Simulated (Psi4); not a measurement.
# PBE/cc-pVDZ run of AlNH3OF (SMILES [NH2][Al]([OH])[F])

What is the energy change on altering one bond length of AlNH3OF at PBE/cc-pVDZ? 

Program for the calculation: Psi4 1.11.

1 further run of the same task is left out (set aside as unsound or not needed).

### Step 1. The molecule

AlNH3OF: 7 atoms, total charge 0, spin state singlet. As SMILES, `[NH2][Al]([OH])[F]`. The shape is that of a PBE0-D4/def2-TZVP optimisation. This is one conformer, not always the lowest.

Bond lengths: N1–Al2 1.755 Å, Al2–O3 1.685 Å, Al2–F4 1.644 Å, N1–H5 1.006 Å, N1–H6 1.006 Å, O3–H7 0.954 Å. Angles: N1–Al2–O3 124.9°, N1–Al2–F4 118.1°, O3–Al2–F4 117.0°, Al2–N1–H5 123.7°, Al2–N1–H6 125.7°, Al2–O3–H7 124.9°, H5–N1–H6 110.6°.

### Step 2. Energy and gradient at PBE/cc-pVDZ

The input, calc.py:

```python
import psi4

psi4.set_memory(2200000000)
psi4.set_num_threads(1)
psi4.set_output_file('run.log', False)

molecule = psi4.geometry("""
N     -1.07676595     1.75139817    -1.00306663
Al    -0.25190049    -1.19052746     0.28686043
O      2.58590123    -1.89766297     1.54768570
F     -2.39163738    -3.44326997     0.27684488
H     -2.78394453     2.13576847    -1.74818564
H      0.05593589     3.27357257    -1.10870232
H      3.97825144    -0.75778018     1.66201413
units bohr
symmetry c1
no_reorient
no_com
""")

psi4.set_options({
    'basis': 'cc-pVDZ',
    'reference': 'rks',
    'puream': True,
    'e_convergence': 1e-09,
    'd_convergence': 1e-08,
    'scf_type': 'pk',
    'dft_radial_points': 99,
    'dft_spherical_points': 590,
})

e_tot, wfn = psi4.gradient("pbe", molecule=molecule, return_wfn=True)
print('gradient / Eh bohr^-1')
print(e_tot.np.round(6))
print(f'energy = {wfn.energy():.10f} Eh')
```

Command:

```console
$ python calc.py
```

run.log:

```text
[...]
  Running in c1 symmetry.
[...]
  Nuclear repulsion =  160.681135616105109
[...]
  Multiplicity = 1
[...]
  Nalpha       = 20
  Nbeta        = 20
[...]
    Number of basis functions: 75
[...]
   @RKS iter   1:  -473.21177803993641   -1.21808e-01   1.66036e-02 DIIS/ADIIS
[...]
   @RKS iter  12:  -473.82785173789665   -1.64846e-12   2.22662e-09 DIIS
[...]
    Orbital Energies [Eh]
    ---------------------
    Doubly Occupied:
       1A    -55.408565     2A    -24.223302     3A    -18.748552
       4A    -13.973457     5A     -3.949674     6A     -2.555096
       7A     -2.552110     8A     -2.550453     9A     -1.028653
      10A     -0.887306    11A     -0.754713    12A     -0.454340
      13A     -0.432785    14A     -0.388373    15A     -0.353166
      16A     -0.328654    17A     -0.317574    18A     -0.281111
      19A     -0.269613    20A     -0.217859
[...]
  @RKS Final Energy:  -473.82785173789665
   => Energetics <=
    Nuclear Repulsion Energy =            160.6811356161051094
    One-Electron Energy =                -977.2577781063677094
    Two-Electron Energy =                 388.2807967063109231
    DFT Exchange-Correlation Energy =     -45.5320059539449318
    Empirical Dispersion Energy =           0.0000000000000000
    VV10 Nonlocal Energy =                  0.0000000000000000
    Total Energy =                       -473.8278517378966512
[...]
 Multipole Moments:
 ------------------------------------------------------------------------------------
     Multipole            Electronic (a.u.)      Nuclear  (a.u.)        Total (a.u.)
 ------------------------------------------------------------------------------------
 L = 1.  Multiply by 2.5417464519 to convert [e a0] to [Debye]
 Dipole X            :         10.8603796          -10.3993518            0.4610278
 Dipole Y            :         45.9962874          -44.7362424            1.2600450
 Dipole Z            :        -10.6461328           10.3859349           -0.2601979
 Magnitude           :                                                    1.3667344
[...]
  -Total Gradient:
     Atom            X                  Y                   Z
    ------   -----------------  -----------------  -----------------
       1        0.000204465407     0.000607489928    -0.000130579292
       2       -0.004802946432    -0.018063974401     0.004368343751
       3       -0.010981307915     0.016940383983    -0.009687396147
       4        0.023320882356     0.024719775563     0.000051709761
       5        0.012304710681    -0.002898450141     0.005412601333
       6       -0.008159729007    -0.011047238466     0.000788244965
       7       -0.011927793065    -0.010295202902    -0.000805309956
[...]
```

Standard output:

```text
gradient / Eh bohr^-1
[[ 2.0400e-04  6.0700e-04 -1.3100e-04]
 [-4.8030e-03 -1.8064e-02  4.3680e-03]
 [-1.0981e-02  1.6940e-02 -9.6870e-03]
 [ 2.3321e-02  2.4720e-02  5.2000e-05]
 [ 1.2305e-02 -2.8980e-03  5.4130e-03]
 [-8.1600e-03 -1.1047e-02  7.8800e-04]
 [-1.1928e-02 -1.0295e-02 -8.0500e-04]]
energy = -473.8278517379 Eh
```

Run time: 23 s. Hardware: 1 thread of AMD EPYC 7R43 (Zen 3), shared host; peak memory 1 GiB.

### Step 3. The distorted shape: a single-point energy at PBE/cc-pVDZ

The input, input.inp:

```
memory 2.2 GB

molecule system {
  0 1
  N     -0.230108     1.284432    -0.529210
  Al     0.206392    -0.272368     0.153390
  O      1.708092    -0.646568     0.820590
  F     -1.265600    -1.822100     0.146500
  H     -1.133508     1.487832    -0.923510
  H      0.369292     2.089932    -0.585110
  H      2.444892    -0.043368     0.881090
  symmetry c1
}

set {
  puream               true
  e_convergence        1e-09
  d_convergence        1e-08
  scf_type             pk
  dft_radial_points    99
  dft_spherical_points 590
}

e_tot, wfn = energy("pbe/cc-pVDZ", return_wfn=True)
```

Command:

```console
$ psi4 input.inp input.out -n 1
```

input.out:

```text
[...]
  Running in c1 symmetry.
[...]
  Nuclear repulsion =  148.353462166895383
[...]
  Multiplicity = 1
[...]
  Nalpha       = 20
  Nbeta        = 20
[...]
    Number of basis functions: 75
[...]
   @RKS iter   1:  -473.15790047187659   -2.17949e-01   1.65757e-02 ADIIS/DIIS
[...]
   @RKS iter  12:  -473.77939353069564   -5.79803e-12   6.94890e-09 DIIS
[...]
    Orbital Energies [Eh]
    ---------------------
    Doubly Occupied:
       1A    -55.450367     2A    -24.174827     3A    -18.765102
       4A    -13.991395     5A     -3.981917     6A     -2.587928
       7A     -2.583903     8A     -2.583266     9A     -0.936380
      10A     -0.903140    11A     -0.770911    12A     -0.468710
      13A     -0.447297    14A     -0.395211    15A     -0.296235
      16A     -0.290885    17A     -0.288490    18A     -0.245778
      19A     -0.243140    20A     -0.232314
[...]
  @RKS Final Energy:  -473.77939353069564
   => Energetics <=
    Nuclear Repulsion Energy =            148.3534621668953832
    One-Electron Energy =                -952.6483063356738512
    Two-Electron Energy =                 375.9468454715754433
    DFT Exchange-Correlation Energy =     -45.4313948334926252
    Empirical Dispersion Energy =           0.0000000000000000
    VV10 Nonlocal Energy =                  0.0000000000000000
    Total Energy =                       -473.7793935306956428
[...]
 Multipole Moments:
 ------------------------------------------------------------------------------------
     Multipole            Electronic (a.u.)      Nuclear  (a.u.)        Total (a.u.)
 ------------------------------------------------------------------------------------
 L = 1.  Multiply by 2.5417464519 to convert [e a0] to [Debye]
 Dipole X            :         -1.6416013            2.4995690            0.8579677
 Dipole Y            :         -3.9142778            5.6454070            1.7311292
 Dipole Z            :          0.7303540           -1.0066382           -0.2762841
 Magnitude           :                                                    1.9517299
[...]
```

Run time: 14 s. Hardware: 1 thread of AMD EPYC 7R43 (Zen 3), shared host; peak memory 1 GiB.

### Step 4. What came out

At PBE/cc-pVDZ:

| quantity | value |
| --- | --- |
| first shape: total energy | -473.82785 Eh |
| first shape: dipole moment | 3.47 D |
| first shape: HOMO energy | -5.93 eV |
| first shape: LUMO energy | -0.97 eV |
| first shape: HOMO–LUMO gap | 4.96 eV |
| first shape: largest force on an atom | 1.748 eV/Å |
| distorted shape: total energy | -473.77939 Eh |
| distorted shape: dipole moment | 4.96 D |
| distorted shape: HOMO energy | -6.32 eV |
| distorted shape: LUMO energy | -1.99 eV |
| distorted shape: HOMO–LUMO gap | 4.33 eV |
| energy change with the Al2–F4 bond stretched from 1.644 to 2.137 Å | 1.319 eV |

In words: With the Al2–F4 bond stretched from 1.644 to 2.137 Å the energy rises by 1.32 eV (127 kJ/mol). The first shape isn't relaxed at this level, so the change isn't measured from a minimum. The largest force (first shape) is 1.75 eV/Å: the shape isn't a stationary point for this species at this level.
